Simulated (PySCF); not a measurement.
# C₆H₁₂OP+: vibronic structure

What do calculations give for the vibronic structure of C₆H₁₂OP+ (`C=C[C@@H]1C[P@+]1(C)CO`)?

Programs: PySCF 2.14.0, with routines of our own; each step states its level. All values are computed. Atoms count from 0.

## 1. The system as given

20 atoms, charge 1, multiplicity 1; geometry from: GFN2-xTB.

## 2. Vibronic structure: TDDFT B3LYP/6-31G*

What the job is given:

```
{"job": {"kind": "vib", "xc": "B3LYP", "basis": "6-31G*", "tda": false}, "charge": 1, "multiplicity": 1}
C      3.096419     1.212639    -0.118209
C      1.945759     0.745370    -0.577205
C      1.220357    -0.366244     0.055380
C      0.328608    -1.287643    -0.800395
P     -0.589671    -0.247317     0.337611
C     -1.417829    -1.120972     1.690386
C     -1.643900     1.005744    -0.504394
O     -2.810700     0.251415    -0.670904
H      3.619703     2.006708    -0.620344
H      3.563898     0.811969     0.765725
H      1.502217     1.154679    -1.474644
H      1.755653    -0.841016     0.872622
H      0.386164    -2.349882    -0.601283
H      0.281541    -1.055998    -1.857403
H     -1.648697    -0.427533     2.498477
H     -2.340151    -1.555857     1.303473
H     -0.754924    -1.904588     2.055177
H     -1.788425     1.891202     0.129208
H     -1.180373     1.303626    -1.454673
H     -3.530797     0.784376    -1.031642
```

Level: TDDFT B3LYP/6-31G* vertical-gradient vibronic structure (displaced harmonic oscillators, Condon), gas phase.

The run is started by

```
OMP_NUM_THREADS=1 python excited_run.py task.json out
```

The driver reads the jobs from task.json and runs them one after another.

What it wrote:

```text
final grid: 72336 points
cycle   1  E = -651.9917764212  dE =  1.313e+00  |g| = 7.512e-01  |ddm| = 4.062e+00
cycle   2  E = -651.8484897651  dE =  1.433e-01  |g| = 1.107e+00  |ddm| = 1.826e+00
cycle   3  E = -652.1162476568  dE = -2.678e-01  |g| = 9.867e-02  |ddm| = 1.186e+00
cycle   4  E = -652.1180066823  dE = -1.759e-03  |g| = 4.792e-02  |ddm| = 1.255e-01
cycle   5  E = -652.1185223912  dE = -5.157e-04  |g| = 1.778e-02  |ddm| = 5.482e-02
cycle   6  E = -652.1186023716  dE = -7.998e-05  |g| = 4.323e-03  |ddm| = 1.921e-02
cycle   7  E = -652.1186069396  dE = -4.568e-06  |g| = 8.103e-04  |ddm| = 4.450e-03
cycle   8  E = -652.1186071202  dE = -1.806e-07  |g| = 1.635e-04  |ddm| = 1.182e-03
cycle   9  E = -652.1186071277  dE = -7.467e-09  |g| = 5.557e-05  |ddm| = 2.621e-04
cycle  10  E = -652.1186071285  dE = -7.703e-10  |g| = 1.755e-05  |ddm| = 8.570e-05
converged SCF energy = -652.1186071285

Singlet excitations (eV, f): 5.344 (0.2052)  6.277 (0.0065)  6.574 (0.1070)  6.807 (0.0050)  7.080 (0.0436)  7.376 (0.2052)

State S1  5.3441 eV  f = 0.20515  H->L 0.91
  relaxed dipole 5.391 D, largest gradient of the excitation energy 0.0707 Eh/bohr
  mode    cm-1        S   lambda/meV  Raman
    4    117.1   70.4249    1022.4   0.546
    7    188.4   12.0449     281.4   0.242
    5    143.5   10.6445     189.4   0.124
    9    275.9    4.9986     171.0   0.215
   10    304.5    4.0754     153.9   0.214
   11    314.2    3.8407     149.6   0.214
   42   1676.3    0.6296     130.9   1.000
    2     70.5    8.4435      73.8   0.024
   29   1096.1    0.3208      43.6   0.218
   26   1020.4    0.2431      30.8   0.143
    3     92.9    1.9070      22.0   0.009
   13    559.9    0.2970      20.6   0.053
  reorganisation energy 2.3728 eV, total S 118.725, 0-0 2.9713 eV

State S3  6.5745 eV  f = 0.10695  H->L+1 0.75, H->L+3 0.18
  relaxed dipole 4.831 D, largest gradient of the excitation energy 0.0729 Eh/bohr
  mode    cm-1        S   lambda/meV  Raman
   42   1676.3    0.6400     133.0   1.000
    7    188.4    3.7910      88.6   0.075
    3     92.9    5.3695      61.8   0.026
   26   1020.4    0.3912      49.5   0.226
   21    882.4    0.4029      44.1   0.174
   17    766.1    0.4114      39.1   0.134
   22    905.4    0.2467      27.7   0.112
   18    796.2    0.2623      25.9   0.092
   33   1222.2    0.1410      21.4   0.117
   11    314.2    0.5198      20.3   0.029
    8    242.1    0.4778      14.3   0.016
   32   1166.9    0.0989      14.3   0.075
  reorganisation energy 0.6681 eV, total S 14.326, 0-0 5.9064 eV

State S6  7.3760 eV  f = 0.20523  H->L+3 0.66, H->L+4 0.15, H->L+1 0.10
  relaxed dipole 3.916 D, largest gradient of the excitation energy 0.0892 Eh/bohr
  mode    cm-1        S   lambda/meV  Raman
    4    117.1   13.4379     195.1   0.074
   42   1676.3    0.8857     184.1   1.000
   13    559.9    2.1693     150.6   0.273
   18    796.2    0.6626      65.4   0.169
   17    766.1    0.6415      60.9   0.151
   16    747.4    0.6359      58.9   0.143
   20    878.4    0.5039      54.9   0.156
   19    845.2    0.4778      50.1   0.137
    6    166.5    1.7466      36.1   0.019
   29   1096.1    0.1692      23.0   0.082
    3     92.9    1.9774      22.8   0.007
   14    654.2    0.2407      19.5   0.041
  reorganisation energy 1.0967 eV, total S 26.725, 0-0 6.2793 eV

State T1  3.9454 eV  f = 0.00000  H->L 0.77, H->L+1 0.14
  relaxed dipole 1.223 D, largest gradient of the excitation energy 0.1348 Eh/bohr
  mode    cm-1        S   lambda/meV  Raman
    4    117.1   58.1081     843.6   0.125
   42   1676.3    2.2667     471.1   1.000
    3     92.9   13.5778     156.3   0.018
    5    143.5    7.3475     130.7   0.024
    2     70.5   13.4574     117.6   0.010
    8    242.1    3.0687      92.1   0.028
   13    559.9    0.9954      69.1   0.049
   12    429.6    0.7866      41.9   0.023
   40   1394.6    0.2308      39.9   0.070
   15    740.6    0.4188      38.5   0.036
   27   1026.6    0.2924      37.2   0.048
   10    304.5    0.9711      36.7   0.014
  reorganisation energy 2.2608 eV, total S 104.844, 0-0 1.6846 eV
```

It took 36 s on 1 thread of Intel Xeon Platinum 8488C, shared host; peak memory 0.83 GiB.

## 3. Vibronic structure: TDA mPW1PW91/6-31G*

The job, as its differences from that of step 2:

```diff
@@ -1,2 +1,2 @@
-{"job": {"kind": "vib", "xc": "B3LYP", "basis": "6-31G*", "tda": false}, "charge": 1, "multiplicity": 1}
+{"job": {"kind": "vib", "xc": "mPW1PW91", "basis": "6-31G*", "tda": true, "nbright": 3}, "charge": 1, "multiplicity": 1}
 C      3.096419     1.212639    -0.118209
```

Method: TDA mPW1PW91/6-31G* vertical-gradient vibronic structure (displaced harmonic oscillators, Condon), gas phase.

What it wrote:

```text
final grid: 72336 points
cycle   1  E = -651.9418892204  dE =  1.352e+00  |g| = 6.900e-01  |ddm| = 4.025e+00
cycle   2  E = -651.8547611884  dE =  8.713e-02  |g| = 9.436e-01  |ddm| = 1.560e+00
cycle   3  E = -652.0472098617  dE = -1.924e-01  |g| = 7.940e-02  |ddm| = 9.667e-01
cycle   4  E = -652.0482729686  dE = -1.063e-03  |g| = 4.194e-02  |ddm| = 1.055e-01
cycle   5  E = -652.0486862826  dE = -4.133e-04  |g| = 1.338e-02  |ddm| = 4.679e-02
cycle   6  E = -652.0487308847  dE = -4.460e-05  |g| = 3.477e-03  |ddm| = 1.465e-02
cycle   7  E = -652.0487338544  dE = -2.970e-06  |g| = 6.046e-04  |ddm| = 3.498e-03
cycle   8  E = -652.0487339528  dE = -9.839e-08  |g| = 1.567e-04  |ddm| = 9.069e-04
cycle   9  E = -652.0487339600  dE = -7.225e-09  |g| = 3.975e-05  |ddm| = 2.351e-04
cycle  10  E = -652.0487339604  dE = -3.938e-10  |g| = 1.350e-05  |ddm| = 6.427e-05
converged SCF energy = -652.0487339604

Singlet excitations (eV, f): 5.640 (0.2474)  6.567 (0.0092)  6.813 (0.1185)  7.116 (0.0018)  7.329 (0.0518)  7.689 (0.2373)

State S1  5.6399 eV  f = 0.24744  H->L 0.85, H->L+1 0.10
  relaxed dipole 5.520 D, largest gradient of the excitation energy 0.0705 Eh/bohr
  mode    cm-1        S   lambda/meV  Raman
    4    117.1   61.1123     887.2   0.488
    7    188.4   11.9795     279.8   0.248
    9    275.9    5.3814     184.1   0.239
    5    143.5    9.4405     168.0   0.113
   11    314.2    4.2647     166.2   0.245
   10    304.5    4.3741     165.2   0.236
   42   1676.3    0.6110     127.0   1.000
    2     70.5   12.3368     107.8   0.036
   29   1096.1    0.3708      50.4   0.259
   26   1020.4    0.2702      34.2   0.164
   24    943.8    0.1843      21.6   0.096
   13    559.9    0.2388      16.6   0.044
  reorganisation energy 2.2914 eV, total S 112.640, 0-0 3.3485 eV

State S3  6.8134 eV  f = 0.11847  H->L+1 0.65, H->L+3 0.26
  relaxed dipole 4.926 D, largest gradient of the excitation energy 0.0650 Eh/bohr
  mode    cm-1        S   lambda/meV  Raman
    7    188.4    7.3878     172.6   0.177
   42   1676.3    0.5279     109.7   1.000
   26   1020.4    0.4186      53.0   0.294
   22    905.4    0.4516      50.7   0.250
   21    882.4    0.3238      35.4   0.170
    3     92.9    2.9049      33.4   0.017
   17    766.1    0.2604      24.7   0.103
   33   1222.2    0.1371      20.8   0.138
   32   1166.9    0.1211      17.5   0.111
   23    913.4    0.1520      17.2   0.085
   25    993.7    0.1076      13.3   0.072
   16    747.4    0.1415      13.1   0.053
  reorganisation energy 0.6920 eV, total S 14.912, 0-0 6.1214 eV

State S5  7.3295 eV  f = 0.05175  H-2->L 0.83
  relaxed dipole 1.554 D, largest gradient of the excitation energy 0.0945 Eh/bohr
  mode    cm-1        S   lambda/meV  Raman
    4    117.1  181.5684    2636.0   1.000
    5    143.5   30.9207     550.2   0.256
    7    188.4   10.4816     244.8   0.149
   10    304.5    5.0413     190.3   0.188
    8    242.1    5.4371     163.2   0.128
   13    559.9    2.3491     163.1   0.296
   29   1096.1    0.5147      70.0   0.248
   20    878.4    0.6205      67.6   0.192
   33   1222.2    0.4100      62.1   0.246
    9    275.9    1.6685      57.1   0.051
    3     92.9    4.9200      56.6   0.017
   16    747.4    0.5418      50.2   0.122
  reorganisation energy 4.5497 eV, total S 247.579, 0-0 2.7798 eV

State S6  7.6889 eV  f = 0.23728  H->L+3 0.52, H->L+4 0.24, H->L+1 0.10
  relaxed dipole 3.914 D, largest gradient of the excitation energy 0.0914 Eh/bohr
  mode    cm-1        S   lambda/meV  Raman
   13    559.9    3.8438     266.9   0.606
    4    117.1   13.4096     194.7   0.092
   42   1676.3    0.7080     147.2   1.000
   16    747.4    0.9699      89.9   0.272
   18    796.2    0.7342      72.5   0.234
   17    766.1    0.6066      57.6   0.179
   20    878.4    0.5267      57.4   0.204
    3     92.9    4.8173      55.5   0.021
   19    845.2    0.4534      47.5   0.163
    7    188.4    2.0240      47.3   0.036
   15    740.6    0.4605      42.3   0.127
    2     70.5    3.0136      26.3   0.008
  reorganisation energy 1.3075 eV, total S 34.944, 0-0 6.3814 eV

State T1  3.8990 eV  f = 0.00000  H->L 0.71, H->L+1 0.16
  relaxed dipole 0.964 D, largest gradient of the excitation energy 0.1432 Eh/bohr
  mode    cm-1        S   lambda/meV  Raman
    4    117.1   45.3877     658.9   0.087
   42   1676.3    2.5354     527.0   1.000
    3     92.9   12.7059     146.3   0.015
    2     70.5   14.2344     124.3   0.010
    5    143.5    5.6963     101.4   0.016
    8    242.1    2.8762      86.3   0.024
   13    559.9    0.8205      57.0   0.036
   40   1394.6    0.2469      42.7   0.067
   12    429.6    0.7488      39.9   0.019
   15    740.6    0.3698      34.0   0.028
   27   1026.6    0.2524      32.1   0.037
   32   1166.9    0.2043      29.6   0.039
  reorganisation energy 2.0268 eV, total S 88.954, 0-0 1.8722 eV
```

Run time: 29 s. Hardware: 1 thread of Intel Xeon Platinum 8488C, shared host; peak memory 0.92 GiB.

## 4. Summary of results

| quantity | value |
| --- | --- |
| S1: vertical, reorganisation, 0-0, total S (step 2, TDDFT B3LYP/6-31G*, modes from GFN2-xTB) | 5.34, 2.37, 2.97 eV; 118.7 |
| S3: vertical, reorganisation, 0-0, total S (step 2, TDDFT B3LYP/6-31G*, modes from GFN2-xTB) | 6.57, 0.67, 5.91 eV; 14.3 |
| S6: vertical, reorganisation, 0-0, total S (step 2, TDDFT B3LYP/6-31G*, modes from GFN2-xTB) | 7.38, 1.10, 6.28 eV; 26.7 |
| S1: vertical, reorganisation, 0-0, total S (step 3, TDA mPW1PW91/6-31G*, modes from GFN2-xTB) | 5.64, 2.29, 3.35 eV; 112.6 |
| S3: vertical, reorganisation, 0-0, total S (step 3, TDA mPW1PW91/6-31G*, modes from GFN2-xTB) | 6.81, 0.69, 6.12 eV; 14.9 |
| S5: vertical, reorganisation, 0-0, total S (step 3, TDA mPW1PW91/6-31G*, modes from GFN2-xTB) | 7.33, 4.55, 2.78 eV; 247.6 |

**Reading.** In steps 2, 3 the harmonic model is doubtful. Where the total S runs above about 15, the geometry moves far on excitation and the harmonic model is stretched, so its 0-0 value is in doubt. The vibronic model keeps the ground-state modes (from xTB) and shifts them along the gradient alone, so it can miss much of the relaxation that a full optimisation finds.
